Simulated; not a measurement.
# Si (ordered beta-tin type): the structure under pressure

Aim: for Si (ordered beta-tin type), follow the structure under pressure.

Program: an electronic-structure code. Level of theory: DFT PBEsol, scalar-relativistic, plane waves, PAW. These are calculated values, not measurements.

**1. Starting point**

It takes space group I4_1/amd (No. 141, tetragonal). Conventional cell: a = 4.750 Å, b = 4.750 Å, c = 2.620 Å, α = 90.00°, β = 90.00°, γ = 90.00°. Around Si (site symmetry -4m2) lie 6 Si at 2.46 to 2.62 Å.

As a file:

```cif
data_structure
_symmetry_space_group_name_H-M 'I4_1/amd:1'
_symmetry_Int_Tables_number 141
_cell_length_a 4.7500
_cell_length_b 4.7500
_cell_length_c 2.6200
_cell_angle_alpha 90.000
_cell_angle_beta 90.000
_cell_angle_gamma 90.000
_cell_volume 59.11
loop_
_atom_site_label
_atom_site_type_symbol
_atom_site_symmetry_multiplicity
_atom_site_Wyckoff_symbol
_atom_site_fract_x
_atom_site_fract_y
_atom_site_fract_z
_atom_site_occupancy
Si1 Si 4 a 0.00000 0.00000 0.00000 1
```

**2. Cell and atoms relaxed at 4 GPa**

input.yaml

```yaml
crystal:
  lattice:
    - [-2.375, 2.375, 1.31]
    - [2.375, -2.375, 1.31]
    - [2.375, 2.375, -1.31]
  atoms:
    - { symbol: Si, position: [0.0, 0.0, 0.0] }
    - { symbol: Si, position: [0.75, 0.25, 0.5] }
scf:
  occupations: { method: gaussian, width: 0.1 }
output:
  forces: true
  stress: true
  eigenvalues: true
  write_density: true
  write_potential: true
  elf: true
  volumetric_format: npy
hamiltonian:
  xc: pbesol
basis:
  ecutwfc: 500
kpoints:
  mp_grid: { grid: [18, 18, 18] }
relax:
  f_tol: 0.003
  max_steps: 60
  cell: { stress_tol: 0.02, p_target: 4 }
```

Run with:

```console
$ dft run input.yaml --threads 1 --pin off --max-ram 2867MiB --backend cpu --events-out ev --progress --plain --runs-dir out
```

Log:

```text
Engine: dft, x86_64-unknown-linux-gnu
Pseudopotentials: kind: paw
Pseudopotential: Si, paw, valence charge 4, recommended cutoff 420 eV (normal), Si.paw
Functional definition: PBEsol
  exchange = pbesol_x
  correlation = pbesol_c
Crystal: 2 atoms, lattice volume = 29.557 Å³
Basis set: ecut = 500 eV, 765 PW (Γ), exchange–correlation on 54×54×54 points (8 copies of the dense FFT grid, shifted against one another)
Bands: 8, of which v1, the nominal top of the filled ones, is band 4 counted from 1 (3 counted from 0)
Symmetry: 16 space group operations
Space group: I41/amd (ITA 141), of the structure as read, at distance tolerance 3.1e-5 Å
k-points: 480 of 5832
Non-local potential: Si, projectors of the file, l = 0: 2, l = 1: 2, l = 2: 2
PAW form: soft (Blöchl's): semilocal exchange-correlation on the pseudo side does not see the compensation charge
PAW frozen core: Si, regenerated for the run's functional, and the local potential with it (the file was generated under x = pbe(κ = 0.804, μ = 0.2195149727645171), c = pbe(β = 0.06672455060314922))
PAW one-centre angular grid: Si, 110 points (default); XC on 64 Gauss nodes
Initial density: superposition of atomic densities (neutral atoms: chi_scale 0, normalization atom), corrected by the library's trained network
Initial wavefunctions: pseudopotential atomic-orbital guess
Functional: x = pbesol(κ = 0.804, μ = 0.12345679012345678), c = pbesol(β = 0.046)
SCF iter   1: F=—  HF=-1242.613457 eV  |F-HF|=—  |Δ(HF+E_count)|=         —  Δρ=2.04e-3  dr2=5.34e-4  ethr=1.77e-3  ⟨swp⟩=5.1  Hψ=31318  notcnv=0
preconditioner: auto → none  [metal: Δε(μ)=0.002 eV  Ē_g=10.292 eV  σ=0.100 eV  W_gap=0.01  n_scr=4 (ndim 8)  ℏωp=19.3 eV  f_vac=0.000  D(μ)=0.82/eV (n_scr^D=4)  sad-step TF]
SCF iter   2: F=—  HF=-1242.613503 eV  |F-HF|=—  |Δ(HF+E_count)|=   4.64e-5  Δρ=1.19e-3  dr2=1.92e-4  ethr=6.67e-6  ⟨swp⟩=1.8  Hψ=8201  notcnv=0
SCF iter   3: F=—  HF=-1242.613537 eV  |F-HF|=—  |Δ(HF+E_count)|=   3.36e-5  Δρ=6.64e-5  dr2=1.12e-6  ethr=2.40e-6  ⟨swp⟩=1.0  Hψ=3760  notcnv=0
SCF iter   4: F=—  HF=-1242.613537 eV  |F-HF|=—  |Δ(HF+E_count)|=   1.34e-7  Δρ=1.76e-5  dr2=5.34e-8  ethr=1.40e-8  ⟨swp⟩=2.3  Hψ=5700  notcnv=0
iter 5 did not close the SCF: its close was put off for the readings that it lacked (scf_convergence_deferred on its scf_iter line)
SCF iter   5: F=-1242.613537 eV  HF=-1242.613537 eV  |F-HF|=2.52e-10  |Δ(HF+E_count)|=   1.32e-8  Δρ=1.57e-6  dr2=5.96e-10  ethr=6.67e-10  ⟨swp⟩=2.0  Hψ=5688  notcnv=0
SCF iter   6: F=-1242.613537 eV  HF=-1242.613537 eV  |F-HF|=8.64e-12  |Δ(HF+E_count)|=  1.69e-10  Δρ=2.54e-7  dr2=1.76e-11  ethr=7.45e-12  ⟨swp⟩=4.1  Hψ=17175  notcnv=0
SCF 1 converged in 6 iterations: F = -1242.613537 eV  dr2 = 1.76e-11
relax step   1: F+E_penalty+E_count = -1242.61353711 eV  Δ(F+E_penalty+E_count) = +0.000e0 eV  max|allowed force component| = 6.939e-18 eV/Å  Δτ_max = 0.0000 Å  P = +1.977 GPa  Ω = 29.557 Å³  (6 SCF iters, dr2 threshold 1.00e-7 eV, accepted)
Crystal: 2 atoms, lattice volume = 29.137 Å³
Basis set: ecut = 500 eV, 749 PW (Γ), exchange–correlation on 54×54×54 points (8 copies of the dense FFT grid, shifted against one another)
Initial density: handed on by an earlier stage of this run
Initial wavefunctions: those handed on with the density
iter 1 solved again at ethr=1.05e-6 eV; its pass at ethr=3.10e-3 eV (dr2=8.38e-5 eV) is discarded
SCF iter   1: F=—  HF=-1242.606797 eV  |F-HF|=—  |Δ(HF+E_count)|=         —  Δρ=5.81e-4  dr2=9.12e-5  ethr=1.05e-6  ⟨swp⟩=2.4  Hψ=33233  notcnv=0
preconditioner: auto → none  [metal: Δε(μ)=0.004 eV  Ē_g=10.390 eV  σ=0.100 eV  W_gap=0.02  n_scr=4 (ndim 8)  ℏωp=19.5 eV  f_vac=0.000  D(μ)=0.80/eV (n_scr^D=4)]
SCF iter   2: F=—  HF=-1242.606760 eV  |F-HF|=—  |Δ(HF+E_count)|=   3.77e-5  Δρ=2.42e-4  dr2=1.40e-5  ethr=1.05e-6  ⟨swp⟩=1.0  Hψ=3840  notcnv=0
SCF iter   3: F=-1242.606752 eV  HF=-1242.606752 eV  |F-HF|=2.61e-8  |Δ(HF+E_count)|=   7.34e-6  Δρ=2.32e-5  dr2=8.78e-8  ethr=2.50e-9  ⟨swp⟩=6.7  Hψ=23528  notcnv=0
SCF 2 converged in 3 iterations: F = -1242.606752 eV  dr2 = 8.78e-8
relax step   2: F+E_penalty+E_count = -1242.60675233 eV  Δ(F+E_penalty+E_count) = +6.785e-3 eV  max|allowed force component| = 1.735e-18 eV/Å  Δτ_max = 0.0000 Å  P = +3.754 GPa  Ω = 29.137 Å³  energy of the carried Pulay correction = +4.075e-6 eV  (3 SCF iters, dr2 threshold 2.00e-7 eV, accepted)
Crystal: 2 atoms, lattice volume = 29.059 Å³
iter 1 solved again at ethr=3.43e-7 eV; its pass at ethr=3.10e-3 eV (dr2=2.74e-5 eV) is discarded
SCF iter   1: F=—  HF=-1242.605045 eV  |F-HF|=—  |Δ(HF+E_count)|=         —  Δρ=3.16e-4  dr2=3.11e-5  ethr=3.43e-7  ⟨swp⟩=2.6  Hψ=32316  notcnv=0
preconditioner: auto → none  [metal: Δε(μ)=0.018 eV  Ē_g=10.410 eV  σ=0.100 eV  W_gap=0.10  n_scr=4 (ndim 8)  ℏωp=19.5 eV  f_vac=0.000  D(μ)=0.80/eV (n_scr^D=4)]
SCF iter   2: F=—  HF=-1242.605033 eV  |F-HF|=—  |Δ(HF+E_count)|=   1.13e-5  Δρ=1.10e-4  dr2=3.53e-6  ethr=3.43e-7  ⟨swp⟩=1.0  Hψ=3884  notcnv=0
SCF iter   3: F=-1242.605032 eV  HF=-1242.605032 eV  |F-HF|=9.23e-10  |Δ(HF+E_count)|=   1.46e-6  Δρ=9.48e-6  dr2=1.18e-8  ethr=2.50e-9  ⟨swp⟩=6.0  Hψ=20576  notcnv=0
SCF 3 converged in 3 iterations: F = -1242.605032 eV  dr2 = 1.18e-8
relax step   3: F+E_penalty+E_count = -1242.60503185 eV  Δ(F+E_penalty+E_count) = +1.720e-3 eV  max|allowed force component| = 1.388e-17 eV/Å  Δτ_max = 0.0000 Å  P = +4.083 GPa  Ω = 29.059 Å³  energy of the carried Pulay correction = +4.741e-6 eV  (3 SCF iters, dr2 threshold 2.00e-7 eV, accepted)
Crystal: 2 atoms, lattice volume = 29.069 Å³
iter 1 solved again at ethr=3.55e-8 eV; its pass at ethr=3.10e-3 eV (dr2=2.84e-6 eV) is discarded
SCF iter   1: F=—  HF=-1242.605296 eV  |F-HF|=—  |Δ(HF+E_count)|=         —  Δρ=1.05e-4  dr2=3.23e-6  ethr=3.55e-8  ⟨swp⟩=2.5  Hψ=32203  notcnv=0
preconditioner: auto → none  [metal: Δε(μ)=0.014 eV  Ē_g=10.407 eV  σ=0.100 eV  W_gap=0.08  n_scr=4 (ndim 8)  ℏωp=19.5 eV  f_vac=0.000  D(μ)=0.80/eV (n_scr^D=4)]
SCF iter   2: F=—  HF=-1242.605295 eV  |F-HF|=—  |Δ(HF+E_count)|=   1.15e-6  Δρ=3.72e-5  dr2=3.67e-7  ethr=3.55e-8  ⟨swp⟩=1.1  Hψ=3909  notcnv=0
SCF iter   3: F=-1242.605295 eV  HF=-1242.605295 eV  |F-HF|=1.28e-10  |Δ(HF+E_count)|=   1.35e-7  Δρ=2.89e-6  dr2=9.44e-10  ethr=6.70e-10  ⟨swp⟩=7.5  Hψ=17992  notcnv=0
SCF 4 converged in 3 iterations: F = -1242.605295 eV  dr2 = 9.44e-10
relax step   4: F+E_penalty+E_count = -1242.60529471 eV  Δ(F+E_penalty+E_count) = -2.629e-4 eV  max|allowed force component| = 6.939e-18 eV/Å  Δτ_max = 0.0000 Å  P = +4.032 GPa  Ω = 29.069 Å³  energy of the carried Pulay correction = +4.599e-6 eV  (3 SCF iters, dr2 threshold 5.36e-8 eV, accepted)
Crystal: 2 atoms, lattice volume = 29.076 Å³
iter 1 solved again at ethr=3.20e-9 eV; its pass at ethr=3.10e-3 eV (dr2=2.56e-7 eV) is discarded
SCF iter   1: F=—  HF=-1242.605467 eV  |F-HF|=—  |Δ(HF+E_count)|=         —  Δρ=3.29e-5  dr2=2.89e-7  ethr=3.20e-9  ⟨swp⟩=2.4  Hψ=32210  notcnv=0
preconditioner: auto → none  [metal: Δε(μ)=0.014 eV  Ē_g=10.406 eV  σ=0.100 eV  W_gap=0.08  n_scr=4 (ndim 8)  ℏωp=19.5 eV  f_vac=0.000  D(μ)=0.80/eV (n_scr^D=4)]
SCF iter   2: F=—  HF=-1242.605467 eV  |F-HF|=—  |Δ(HF+E_count)|=   1.43e-7  Δρ=1.23e-5  dr2=3.61e-8  ethr=3.20e-9  ⟨swp⟩=1.0  Hψ=3885  notcnv=0
SCF iter   3: F=-1242.605467 eV  HF=-1242.605467 eV  |F-HF|=3.73e-11  |Δ(HF+E_count)|=   1.35e-8  Δρ=1.11e-6  dr2=1.80e-10  ethr=6.52e-11  ⟨swp⟩=6.7  Hψ=16022  notcnv=0
SCF 5 converged in 3 iterations: F = -1242.605467 eV  dr2 = 1.80e-10
relax step   5: F+E_penalty+E_count = -1242.60546726 eV  Δ(F+E_penalty+E_count) = -1.725e-4 eV  max|allowed force component| = 1.388e-17 eV/Å  Δτ_max = 0.0000 Å  P = +3.998 GPa  Ω = 29.076 Å³  energy of the carried Pulay correction = +4.517e-6 eV  (3 SCF iters, dr2 threshold 5.22e-9 eV, accepted)
Initial wavefunctions: pseudopotential atomic-orbital guess (no wavefunctions were taken with the density)
iter 1 solved again at ethr=8.89e-9 eV; its pass at ethr=3.10e-3 eV (dr2=7.11e-7 eV) is discarded
SCF iter   1: F=—  HF=-1242.605461 eV  |F-HF|=—  |Δ(HF+E_count)|=         —  Δρ=3.78e-6  dr2=4.75e-10  ethr=8.89e-9  ⟨swp⟩=3.1  Hψ=43428  notcnv=0
SCF iter   2: F=—  HF=-1242.605461 eV  |F-HF|=—  |Δ(HF+E_count)|=   4.48e-8  Δρ=1.90e-6  dr2=1.17e-10  ethr=5.93e-12  ⟨swp⟩=2.2  Hψ=5354  notcnv=0
SCF iter   3: F=-1242.605461 eV  HF=-1242.605461 eV  |F-HF|=2.27e-13  |Δ(HF+E_count)|=  3.49e-10  Δρ=3.07e-8  dr2=1.17e-13  ethr=1.00e-12  ⟨swp⟩=3.7  Hψ=16010  notcnv=0
SCF 6 converged in 3 iterations: F = -1242.605461 eV  dr2 = 1.17e-13
relax step   6: F+E_penalty+E_count = -1242.60546138 eV  Δ(F+E_penalty+E_count) = +5.881e-6 eV  max|allowed force component| = 1.214e-17 eV/Å  Δτ_max = 0.0000 Å  P = +3.999 GPa  Ω = 29.076 Å³  stress off target by 1.63e-3 GPa  SCF on the basis re-selected at this cell (its energy is not comparable with the rows above)  (3 SCF iters)
basis re-selected at this cell: Δ(F+E_penalty+E_count) = +5.881e-6 eV, ΔP = +0.001 GPa vs the last step (what re-selecting the basis moved, of the pressure what is left beyond the Pulay correction that the steps carried, after the strain that the cell walked since its last selection, with what the two solves' SCF thresholds leave and, on support functions, any second-order correction that the steps lacked; it is no measure of the basis error at this ecutwfc). This SCF's stress stands 1.63e-3 GPa from its target on what of the cell is left free (relax.cell.stress_tol is 2.00e-2 GPa) and its largest allowed force component is 1.21e-17 eV/Å (relax.f_tol is 3.00e-3 eV/Å): within both
SCF converged after 3 iterations
Free energy (F): -1242.605461 eV
Harris-Foulkes:  -1242.605461 eV  (|F-HF|=2.27e-13)
Internal energy: -1242.601453 eV  (E = F + TS)
E sigma→0 (E₀):  -1242.603457 eV
Entropy (-TS):   -0.004009 eV (-2.004 meV/atom)
Fermi energy:    10.242780 eV
--- Per-component energies (eV) ---
  E_band       = 37.236074
  E_kinetic    = 83.791817
  E_local      = -1.372846  (includes V_loc(G=0)·N_el)
  E_nonlocal   = 51.553433
  E_hartree    = 2.127705
  E_xc         = -111.628654
  E_vxc        = -96.584429  (∫ρ·V_xc dr)
  E_paw        = -997.318113  (= ΣΔE_a)
  E_vpaw       = -4.407319  (= ΣTr[D̂ρ^β])
  E_aug_tail   = 0.000009  (compensation charges beyond the density's cutoff)
  E_ewald      = -269.817924
  E_core_change = 0.063121  (= ΣΔE_core)
  E_smearing   = -0.004009  (= −TS)
  E_closure    = -0.000000  (closes the sum)
  Σ components = -1242.605461   (vs F -1242.605461, Δ=0.00e0)
--- Forces (eV/Å), atoms counted from 1 ---
  atom   1  Si    -0.00000000    -0.00000000     0.00000000
  atom   2  Si     0.00000000     0.00000000     0.00000000
  max |Σ_I F_I| component: 1.73e-17 eV/Å
--- Stress (GPa, compression-positive) ---
        3.999354       0.000000      -0.000000
        0.000000       3.999354       0.000000
        0.000000       0.000000       3.998366
  P = ⅓ Tr σ = 3.9990 GPa (39.990 kbar)
--- Band table (eV; the first three rows and the last of 480) ---
  k-point 0: bands = ["-3.9054", "7.6051", "7.6051", "8.2265", "11.5385", "18.0300", "19.4181", "19.4181"]
  k-point 1: bands = ["-3.8659", "6.8271", "7.6409", "8.8278", "11.8155", "17.4360", "19.0636", "19.9290"]
  k-point 2: bands = ["-3.7474", "5.7511", "7.7482", "9.4100", "12.6087", "16.4582", "18.3415", "20.0178"]
  k-point 479: bands = ["1.7490", "1.7490", "3.1453", "3.1453", "16.4575", "16.4575", "23.6478", "23.6478"]
--- Relaxed structure (5 steps of the walk, 5 accepted, 1 SCFs on fresh bases) ---
  F+E_penalty+E_count = -1242.60546138 eV   max|allowed force component| = 1.214e-17 eV/Å   (the final SCF, on the basis selected at the relaxed cell)
  cell:  # Å, volume = 29.0760 Å³
    - [-2.3700776648570336, 2.3700776648570336, 1.2940473248779383]
    - [2.3700776648570336, -2.3700776648570336, 1.2940473248779383]
    - [2.3700776648570336, 2.3700776648570336, -1.2940473248779383]
  atoms:
    - { symbol: Si, position: [9.661326201284654e-36, 2.413951237373008e-69, 9.661326201284654e-36] }
    - { symbol: Si, position: [0.75, 0.24999999999999997, 0.5] }
```

Wall time 45 s (1 thread of Intel Xeon at 2.30GHz, shared host); peak memory 0.53 GiB.

Relaxation path:

```
step  E - E(step 1) (eV/cell)  largest force component (eV/Å)  pressure (GPa)  volume (Å³)
   1                   0.0000                          0.0000            1.98        29.56
   2                   0.0068                          0.0000            3.75        29.14
   3                   0.0085                          0.0000            4.08        29.06
   4                   0.0082                          0.0000            4.03        29.07
   5                   0.0081                          0.0000            4.00        29.08
   6                   0.0081                          0.0000            4.00        29.08
```

Step 1 is the start. Step 6 repeats the geometry before it on a plane-wave basis chosen anew for that cell, so its energy need not be comparable with the rows above.

Lengths and angles in the start's conventional setting:

«Before» is this run's own start.

|  | before | after | change |
| --- | --- | --- | --- |
| a (Å) | 4.750 | 4.740 | -0.2 % |
| b (Å) | 4.750 | 4.740 | -0.2 % |
| c (Å) | 2.620 | 2.588 | -1.2 % |
| volume (Å³/atom) | 14.78 | 14.54 | -1.6 % |
| shortest distance (Å) | 2.464 | 2.457 | -0.3 % |
| space group (0.01 Å) | I4_1/amd | I4_1/amd | same |

The run keeps the 16 symmetry operations of the start, so it could not have lowered the symmetry.

The maps below are laid out on this run's own conventional cell (a, b, c = 4.740, 4.740, 2.588 Å).

Density in a lattice plane of the grid's cell (edges 4.74 and 2.59 Å, at 0.000 of the third edge), which holds Si.

Ten even steps from ' ' (0.04 e/Å³) to '@' (0.48 e/Å³):
```
..::++%%@@@@@@@@@@@@**==--==**@@@@@@@@@@@@%%++::
++**##@@@@%%%%@@@@%%==..  ..==%%@@@@%%%%@@@@##**
%%%%%%########%%%%##==..  ..==##%%%%########%%%%
####**++++++++**####++==--==++####**++++++++**##
****++====----==++**##########**++==----====++**
####**++==------==++**##%%##**++==------==++**##
%%####**++==----==++****##****++==----==++**####
++++**##**++======++****##****++======++**##**++
..::==##%%##********##%%%%%%##********##%%##==::
    --##@@@@%%%%%%%%%%######%%%%%%%%%%@@@@##--  
```
Columns run along the first of these edges and rows up along the second, over one cell in 24 and 10 even steps from the bottom left corner. Atoms in the plane (fractional): Si at (0.00, 0.00), Si at (0.50, 0.75).

ELF in the same plane.

Ten even steps from '0' (0.27) to '9' (0.87):
```
112699999731013799999620
225799999511311599999752
667777887401310478877776
776544565310001356544567
775421124444444442112457
776420002467776420002467
665431002467776420013456
222454323467776432345422
100367666677777666676300
621489988865456888998412
```
Columns run along the first of these edges and rows up along the second, over one cell in 24 and 10 even steps from the bottom left corner. Atoms in the plane (fractional): Si at (0.00, 0.00), Si at (0.50, 0.75).

Both are smooth fields of the valence electrons: close to the nuclei they are not physical.

The highest ELF values outside the cores: 0.87 on the Si–Si line, 1.0 Å from Si.

(Part 1 of 4 ends here.)
